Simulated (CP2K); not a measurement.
# SiH3I (SMILES [SiH3]I) at PBE/TZV2P-MOLOPT-PBE-GTH (core potential)

What is the vertical ionisation energy of SiH3I at PBE/TZV2P-MOLOPT-PBE-GTH (core potential)? 

The calculation is run with CP2K 2026.2.

## Step 1: The system as given

SiH3I: 5 atoms, total charge 0, spin state singlet. As SMILES, `[SiH3]I`. Geometry: relaxed at PBE0-D4/def2-TZVP.

Bond lengths: Si1–I2 2.439 Å, Si1–H3 1.481 Å, Si1–H4 1.481 Å, Si1–H5 1.481 Å. Angles: I2–Si1–H3 108.5°, I2–Si1–H4 108.5°, I2–Si1–H5 108.4°, H3–Si1–H4 110.5°, H3–Si1–H5 110.5°, H4–Si1–H5 110.5°.

## Step 2: A single-point energy at PBE/TZV2P-MOLOPT-PBE-GTH (core potential)

The input, molecule.xyz:

```xyz
5

Si    -0.165600     0.069300    -0.077300
I      1.907700    -0.923300     0.737800
H     -1.144400     0.089000     1.033900
H     -0.671300    -0.755700    -1.198400
H      0.123500     1.447000    -0.537300
```

The input, gas.inp:

```
&GLOBAL
 PROJECT gas
 RUN_TYPE ENERGY
 PRINT_LEVEL MEDIUM
&END GLOBAL

&FORCE_EVAL
 METHOD QS
 &DFT
  BASIS_SET_FILE_NAME BASIS_MOLOPT_UZH
  POTENTIAL_FILE_NAME POTENTIAL_UZH
  &QS
   METHOD GPW
   EPS_DEFAULT 1.0E-10
  &END QS
  &MGRID
   CUTOFF 400
   REL_CUTOFF 50
   NGRIDS 4
  &END MGRID
  &POISSON
   PERIODIC NONE
   POISSON_SOLVER MULTIPOLE
  &END POISSON
  &SCF
   SCF_GUESS ATOMIC
   EPS_SCF 1.0E-06
   MAX_SCF 30
   &OT
    MINIMIZER DIIS
    PRECONDITIONER FULL_SINGLE_INVERSE
   &END OT
   &OUTER_SCF
    EPS_SCF 1.0E-06
    MAX_SCF 5
   &END OUTER_SCF
  &END SCF
  &XC
   &XC_FUNCTIONAL PBE
   &END XC_FUNCTIONAL
  &END XC
  &PRINT
   &MOMENTS
    PERIODIC F
    REFERENCE COM
    MAX_MOMENT 1
   &END MOMENTS
   &MO_CUBES
    NLUMO 5
    NHOMO -1
    WRITE_CUBE F
   &END MO_CUBES
   &HIRSHFELD OFF
   &END HIRSHFELD
  &END PRINT
 &END DFT
 &SUBSYS
  &CELL
   ABC 10.1 9.4 9.2
   PERIODIC NONE
  &END CELL
  &TOPOLOGY
   COORD_FILE_NAME molecule.xyz
   COORD_FILE_FORMAT XYZ
   &CENTER_COORDINATES
   &END CENTER_COORDINATES
  &END TOPOLOGY
  &KIND Si
   BASIS_SET TZV2P-MOLOPT-PBE-GTH-q4
   POTENTIAL GTH-PBE-q4
  &END KIND
  &KIND I
   BASIS_SET TZV2P-MOLOPT-PBE-GTH-q7
   POTENTIAL GTH-PBE-q7
  &END KIND
  &KIND H
   BASIS_SET TZV2P-MOLOPT-PBE-GTH-q1
   POTENTIAL GTH-PBE-q1
  &END KIND
 &END SUBSYS
&END FORCE_EVAL
```

Run with:

```sh
$ OMP_NUM_THREADS=1 cp2k.psmp gas.inp > gas.out
```

Output, shortened:

```text
CP2K| version string:                                       CP2K version 2026.2
[...]
 GLOBAL| Method name                                                        CP2K
[...]
 GLOBAL| Run type                                                         ENERGY
[...]
 DFT| Spin restricted Kohn-Sham (RKS) calculation                            RKS
 DFT| Multiplicity                                                             1
[...]
 DFT| Charge                                                                   0
[...]
 FUNCTIONAL| PBE:
 QS| Method:                                                                 GPW
[...]
 QS| Density cutoff [a.u.]:                                                200.0
[...]
 QS| Relative density cutoff [a.u.]:                                        25.0
[...]
                             - Atoms:                                          5
[...]
                             - Spherical basis functions:                    100
[...]
 Number of electrons:                                                         14
[...]
     1 OT DIIS     0.80E-01    1.1     0.07983603       -16.0001219530 -1.60E+01
[...]
     3 OT DIIS     0.80E-01    1.1     0.00000059       -17.1692417682 -9.89E-10
  *** SCF run converged in     3 steps ***
[...]
  Overlap energy of the core charge distribution:               0.00000003120787
  Self energy of the core charge distribution:                -39.16058968386717
  Core Hamiltonian energy:                                      8.55225469421780
  Hartree energy:                                              17.92323750284178
  Exchange-correlation energy:                                 -4.48414431255505
  Total energy:                                               -17.16924176815478
[...]
                     Mulliken Population Analysis
 #  Atom  Element  Kind  Atomic population                           Net charge
       1     Si       1          3.571727                              0.428273
       2     I        2          7.199826                             -0.199826
       3     H        3          1.076874                             -0.076874
       4     H        3          1.076498                             -0.076498
       5     H        3          1.075075                             -0.075075
 # Total charge                             14.000000                 -0.000000
[...]
  Dipole moment [Debye]
    X= -0.1004375E+01 Y=  0.4985924E+00 Z= -0.4061983E+00  Total=      1.1926274
[...]
 HOMO - LUMO gap [eV] :    5.044056
 ENERGY| Total FORCE_EVAL ( QS ) energy [hartree]            -17.169241768154784
[...]
```

Wall time 39 s (1 thread of Arm Neoverse V1, shared host); peak memory 0.75 GiB.

## Step 3: The doublet cation

The input, mol.inp:

```
&GLOBAL
 PROJECT mol
 RUN_TYPE ENERGY
 PRINT_LEVEL MEDIUM
&END GLOBAL

&FORCE_EVAL
 METHOD Quickstep
 &DFT
  BASIS_SET_FILE_NAME BASIS_MOLOPT_UZH
  POTENTIAL_FILE_NAME POTENTIAL_UZH
  CHARGE 1
  MULTIPLICITY 2
  UKS T
  &QS
   METHOD GPW
   EPS_DEFAULT 1.0E-10
  &END QS
  &MGRID
   CUTOFF 400
   REL_CUTOFF 50
   NGRIDS 4
  &END MGRID
  &POISSON
   PERIODIC NONE
   POISSON_SOLVER MULTIPOLE
  &END POISSON
  &SCF
   SCF_GUESS ATOMIC
   EPS_SCF 1.0E-06
   MAX_SCF 50
   &OT ON
    MINIMIZER DIIS
    PRECONDITIONER FULL_SINGLE_INVERSE
   &END OT
   &OUTER_SCF
    EPS_SCF 1.0E-06
    MAX_SCF 10
   &END OUTER_SCF
  &END SCF
  &XC
   &XC_FUNCTIONAL PBE
   &END XC_FUNCTIONAL
  &END XC
  ! extra output
  &PRINT
   &MOMENTS
    PERIODIC F
    REFERENCE COM
    MAX_MOMENT 1
   &END MOMENTS
   &MO_CUBES
    NLUMO 3
    NHOMO -1
    WRITE_CUBE F
   &END MO_CUBES
   &HIRSHFELD OFF
   &END HIRSHFELD
  &END PRINT
 &END DFT
 ! structure
 &SUBSYS
  ! vacuum box
  &CELL
   ABC [angstrom] 10.1 9.4 9.2
   PERIODIC NONE
  &END CELL
  &COORD
   Si    -0.165600     0.069300    -0.077300
   I      1.907700    -0.923300     0.737800
   H     -1.144400     0.089000     1.033900
   H     -0.671300    -0.755700    -1.198400
   H      0.123500     1.447000    -0.537300
  &END COORD
  &TOPOLOGY
   &CENTER_COORDINATES
   &END CENTER_COORDINATES
  &END TOPOLOGY
  &KIND Si
   BASIS_SET TZV2P-MOLOPT-PBE-GTH-q4
   POTENTIAL GTH-PBE-q4
  &END KIND
  &KIND I
   BASIS_SET TZV2P-MOLOPT-PBE-GTH-q7
   POTENTIAL GTH-PBE-q7
  &END KIND
  &KIND H
   BASIS_SET TZV2P-MOLOPT-PBE-GTH-q1
   POTENTIAL GTH-PBE-q1
  &END KIND
 &END SUBSYS
&END FORCE_EVAL
```

Run with:

```sh
$ OMP_NUM_THREADS=1 cp2k.psmp -i mol.inp -o mol.out
```

Output, shortened:

```text
CP2K| version string:                                       CP2K version 2026.2
[...]
 GLOBAL| Method name                                                        CP2K
[...]
 GLOBAL| Run type                                                         ENERGY
[...]
 DFT| Spin unrestricted (spin-polarized) Kohn-Sham calculation               UKS
 DFT| Multiplicity                                                             2
[...]
 DFT| Charge                                                                   1
[...]
 FUNCTIONAL| PBE:
 QS| Method:                                                                 GPW
[...]
 QS| Density cutoff [a.u.]:                                                200.0
[...]
 QS| Relative density cutoff [a.u.]:                                        25.0
[...]
                             - Atoms:                                          5
[...]
                             - Spherical basis functions:                    100
[...]
 Number of electrons:                                                          7
[...]
     1 OT DIIS     0.80E-01    1.7     0.03937596       -15.9679101801 -1.60E+01
[...]
    27 OT DIIS     0.80E-01    1.9     0.00000058       -16.8096585598 -9.41E-09
  *** SCF run converged in    27 steps ***
[...]
  Overlap energy of the core charge distribution:               0.00000003120787
  Self energy of the core charge distribution:                -39.16058968386717
  Core Hamiltonian energy:                                      8.34906332971197
  Hartree energy:                                              18.20734952935409
  Exchange-correlation energy:                                 -4.20548176625635
  Total energy:                                               -16.80965855984960
[...]
  Dipole moment [Debye]
    X= -0.2558396E+01 Y=  0.1130758E+01 Z= -0.1179809E+01  Total=      3.0357788
[...]
 HOMO - LUMO gap [eV] :    0.154767
 ENERGY| Total FORCE_EVAL ( QS ) energy [hartree]            -16.809658559849598
[...]
```

Wall time 2.5 min (1 thread of Arm Neoverse V1, shared host); peak memory 0.95 GiB.

## Step 4: What came out

Level: PBE/TZV2P-MOLOPT-PBE-GTH (core potential).

| quantity | value |
| --- | --- |
| singlet SiH3I: total energy | -17.16924 Eh |
| singlet SiH3I: dipole moment | 1.19 D |
| singlet SiH3I: HOMO energy | -6.59 eV |
| singlet SiH3I: LUMO energy | -1.54 eV |
| singlet SiH3I: HOMO–LUMO gap | 5.04 eV |
| doublet cation: total energy | -16.80966 Eh |
| doublet cation: HOMO energy (highest over α and β) | -13.04 eV |
| doublet cation: LUMO energy (lowest over α and β) | -12.88 eV |
| doublet cation: ⟨S²⟩ | 0.753 |
| vertical ionisation energy (to the doublet cation) | 9.785 eV |

The vertical ionisation energy comes to 9.78 eV (226 kcal/mol). −ε(HOMO) before ionisation, 6.59 eV, is 3.20 eV below this ionisation energy.
